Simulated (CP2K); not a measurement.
# GFN2-xTB run of BH3Se (SMILES B[SeH])

Aim: the energy change on altering one bond length of BH3Se at GFN2-xTB, from 2 runs. 

Program for the calculation: CP2K 2026.2.

4 further runs of the same task are left out: 2 that didn't finish, 2 set aside as unsound or not needed.

**1. The molecule**

The species is BH3Se (5 atoms), meant as a singlet with charge 0. As SMILES, `B[SeH]`. The coordinates come from a PBE0-D4/def2-TZVP relaxation.

Bond lengths: B1–Se2 1.899 Å, B1–H3 1.189 Å, B1–H4 1.191 Å, Se2–H5 1.470 Å. Angles: B1–Se2–H5 97.7°, Se2–B1–H3 121.0°, Se2–B1–H4 115.7°, H3–B1–H4 123.2°.

**2. Energy and forces at GFN2-xTB**

Contents of calc.inp:

```
&GLOBAL
 PROJECT_NAME calc
 RUN_TYPE ENERGY_FORCE
 PRINT_LEVEL MEDIUM
&END GLOBAL

&FORCE_EVAL
 METHOD Quickstep
 &DFT
  CHARGE 0
  MULTIPLICITY 1
  &QS
   METHOD XTB
   EPS_DEFAULT 1.0E-10
   &XTB
    GFN_TYPE TBLITE
    &TBLITE
     METHOD GFN2
    &END TBLITE
    CHECK_ATOMIC_CHARGES F
   &END XTB
  &END QS
  &POISSON
   PERIODIC NONE
   POISSON_SOLVER ANALYTIC
  &END POISSON
  &SCF
   SCF_GUESS ATOMIC
   EPS_SCF 1.0E-06
   MAX_SCF 150
   ADDED_MOS 4
   &DIAGONALIZATION
    ALGORITHM STANDARD
   &END DIAGONALIZATION
   &MIXING
    METHOD DIRECT_P_MIXING
    ALPHA 0.4
   &END MIXING
   &SMEAR ON
    METHOD FERMI_DIRAC
    ELECTRONIC_TEMPERATURE [K] 300
   &END SMEAR
  &END SCF
  &PRINT
   &MOMENTS
    PERIODIC F
    REFERENCE COM
    MAX_MOMENT 1
   &END MOMENTS
   &MO ON
    ENERGIES T
    OCCUPATION_NUMBERS T
    NDIGITS 6
    &EACH
     QS_SCF 0
    &END EACH
    ADD_LAST NUMERIC
   &END MO
   &HIRSHFELD OFF
   &END HIRSHFELD
  &END PRINT
 &END DFT
 &SUBSYS
  &CELL
   ABC [angstrom] 14.3 15.6 12.3
   PERIODIC NONE
  &END CELL
  &COORD
   UNIT bohr
   B     -0.2169406    -1.2056453     0.0820141
   Se     1.9564335     1.6261093    -0.2774118
   H     -2.4434159    -0.9446741     0.2369717
   H      0.7967085    -3.2142352     0.1387059
   H      0.0015118     3.5995503    -0.2587035
  &END COORD
  &TOPOLOGY
   &CENTER_COORDINATES
   &END CENTER_COORDINATES
  &END TOPOLOGY
 &END SUBSYS
 &PRINT
  &FORCES ON
  &END FORCES
 &END PRINT
&END FORCE_EVAL
```

The run is started by

```console
$ OMP_NUM_THREADS=1 cp2k.psmp -i calc.inp > calc.out 2>&1
```

What it wrote, shortened:

```text
CP2K| version string:                                       CP2K version 2026.2
[...]
 GLOBAL| Method name                                                        CP2K
[...]
 GLOBAL| Run type                                                   ENERGY_FORCE
[...]
                             - Atoms:                                          5
[...]
                             - Spherical basis functions:                     16
[...]
 Number of electrons:                                                         12
[...]
  *** SCF run converged in    16 steps ***
[...]
  Fermi energy:                                                -0.30062620496478
[...]
 TB_DIPOLE| Moment [Debye]         -0.88960289       0.45869129       0.03816143
 TB_DIPOLE| Derivative [a.u.]       0.00000000       0.00000000       0.00000000
[...]
 ENERGY| Total FORCE_EVAL ( QS ) energy [hartree]             -5.942216349904017
 FORCES| Atomic forces [hartree/bohr]
 FORCES|   Atom     x               y               z               |f|
 FORCES|      1  2.98255904E-03 -7.68452686E-04 -1.84745328E-04   3.08549977E-03
 FORCES|      2 -1.40277552E-02 -2.91277875E-03  1.28619112E-03   1.43845919E-02
 FORCES|      3  1.12899180E-02 -1.58993073E-03 -7.65815353E-04   1.14270119E-02
 FORCES|      4 -6.35238665E-03  8.76533716E-03 -9.66355794E-05   1.08255850E-02
 FORCES|      5  6.10766483E-03 -3.49417499E-03 -2.38994859E-04   7.04059281E-03
 FORCES| Sum    -9.54097912E-18  3.46944695E-18 -3.41523684E-18
 FORCES| Total atomic force                                       1.07112645E-17
[...]
```

Wall time 0.94 s (1 thread of Intel Xeon Platinum 8488C (Sapphire Rapids), shared host); peak memory 0.19 GiB.

**3. The distorted shape**

Contents of job.inp:

```
&GLOBAL
 PROJECT_NAME job
 RUN_TYPE ENERGY_FORCE
 PRINT_LEVEL MEDIUM
&END
&FORCE_EVAL
 METHOD QS
 &DFT
  &QS
   METHOD XTB
   EPS_DEFAULT 1.0E-10
   &XTB
    GFN_TYPE TBLITE
    &TBLITE
     METHOD GFN2
    &END
    CHECK_ATOMIC_CHARGES F
   &END
  &END
  &POISSON
   PERIODIC NONE
   POISSON_SOLVER ANALYTIC
  &END
  &SCF
   SCF_GUESS ATOMIC
   EPS_SCF 1.0E-06
   MAX_SCF 150
   ADDED_MOS 4
   &DIAGONALIZATION
    ALGORITHM STANDARD
   &END
   &MIXING
    METHOD DIRECT_P_MIXING
    ALPHA 0.4
   &END
   &SMEAR ON
    METHOD FERMI_DIRAC
    ELECTRONIC_TEMPERATURE [K] 300
   &END
  &END
  &PRINT
   &MOMENTS
    PERIODIC F
    REFERENCE COM
    MAX_MOMENT 1
   &END
   &MO ON
    ENERGIES T
    OCCUPATION_NUMBERS T
    NDIGITS 6
    &EACH
     QS_SCF 0
    &END
    ADD_LAST NUMERIC
   &END
   &HIRSHFELD OFF
   &END
  &END
 &END
 &SUBSYS
  &CELL
   ABC 14.2 15.5 12.3
   PERIODIC NONE
  &END
  &COORD
   UNIT bohr
   B      0.0003685    -0.9225076     0.0460753
   Se     1.9564335     1.6261093    -0.2774118
   H     -2.2261068    -0.6615364     0.2010328
   H      1.0140176    -2.9310975     0.1027671
   H      0.0015118     3.5995503    -0.2587035
  &END
  &TOPOLOGY
   &CENTER_COORDINATES
   &END
  &END
 &END
 &PRINT
  &FORCES ON
  &END
 &END
&END
```

The run is started by

```console
$ OMP_NUM_THREADS=1 cp2k.psmp job.inp > job.out
```

What it wrote, shortened:

```text
CP2K| version string:                                       CP2K version 2026.2
[...]
 GLOBAL| Method name                                                        CP2K
[...]
 GLOBAL| Run type                                                   ENERGY_FORCE
[...]
                             - Atoms:                                          5
[...]
                             - Spherical basis functions:                     16
[...]
 Number of electrons:                                                         12
[...]
  *** SCF run converged in    14 steps ***
[...]
  Fermi energy:                                                -0.27658119667239
[...]
 TB_DIPOLE| Moment [Debye]         -0.51259543       0.82462243      -0.01573772
 TB_DIPOLE| Derivative [a.u.]       0.00000000       0.00000000       0.00000000
[...]
 ENERGY| Total FORCE_EVAL ( QS ) energy [hartree]             -5.929809112840115
 FORCES| Atomic forces [hartree/bohr]
 FORCES|   Atom     x               y               z               |f|
 FORCES|      1 -5.43929861E-02 -7.70307995E-02  9.40489723E-03   9.47670465E-02
 FORCES|      2  4.90069979E-02  8.18533054E-02 -9.31519157E-03   9.58562582E-02
 FORCES|      3  6.36097898E-03 -7.18547415E-03 -6.37216493E-06   9.59651671E-03
 FORCES|      4 -8.52273854E-03  1.67778409E-03  5.49147363E-04   8.70365409E-03
 FORCES|      5  7.54774774E-03  6.85184149E-04 -6.32480853E-04   7.60513019E-03
 FORCES| Sum    -3.72965547E-17  1.39862080E-17 -8.02309608E-18
 FORCES| Total atomic force                                       4.06327095E-17
[...]
```

It took 0.94 s on 1 thread of Intel Xeon Platinum 8488C (Sapphire Rapids), shared host; peak memory 0.19 GiB.

**4. Outcome**

Level: GFN2-xTB.

| quantity | value |
| --- | --- |
| first shape: total energy | -5.94222 Eh |
| first shape: dipole moment (from atomic charges alone) | 1.00 D |
| first shape: HOMO energy | -10.90 eV |
| first shape: LUMO energy | -7.27 eV |
| first shape: HOMO–LUMO gap | 3.63 eV |
| first shape: largest force on an atom | 0.740 eV/Å |
| distorted shape: total energy | -5.92981 Eh |
| distorted shape: dipole moment (from atomic charges alone) | 0.97 D |
| distorted shape: HOMO energy | -11.16 eV |
| distorted shape: LUMO energy | -6.61 eV |
| distorted shape: HOMO–LUMO gap | 4.55 eV |
| distorted shape: largest force on an atom | 4.929 eV/Å |
| energy change with the B1–Se2 bond shortened from 1.899 to 1.709 Å | 0.338 eV |

What this shows: With the B1–Se2 bond shortened from 1.899 to 1.709 Å the energy rises by 0.34 eV (7.8 kcal/mol). The first shape isn't relaxed at this level, so the change isn't measured from a minimum. The largest force (first shape) is 0.74 eV/Å: the shape isn't a stationary point for this species at this level. The dipole (first shape) comes from point charges on the atoms alone, without atomic dipoles, so it is partial. The dipole (distorted shape) comes from point charges on the atoms alone, without atomic dipoles, so it is partial.
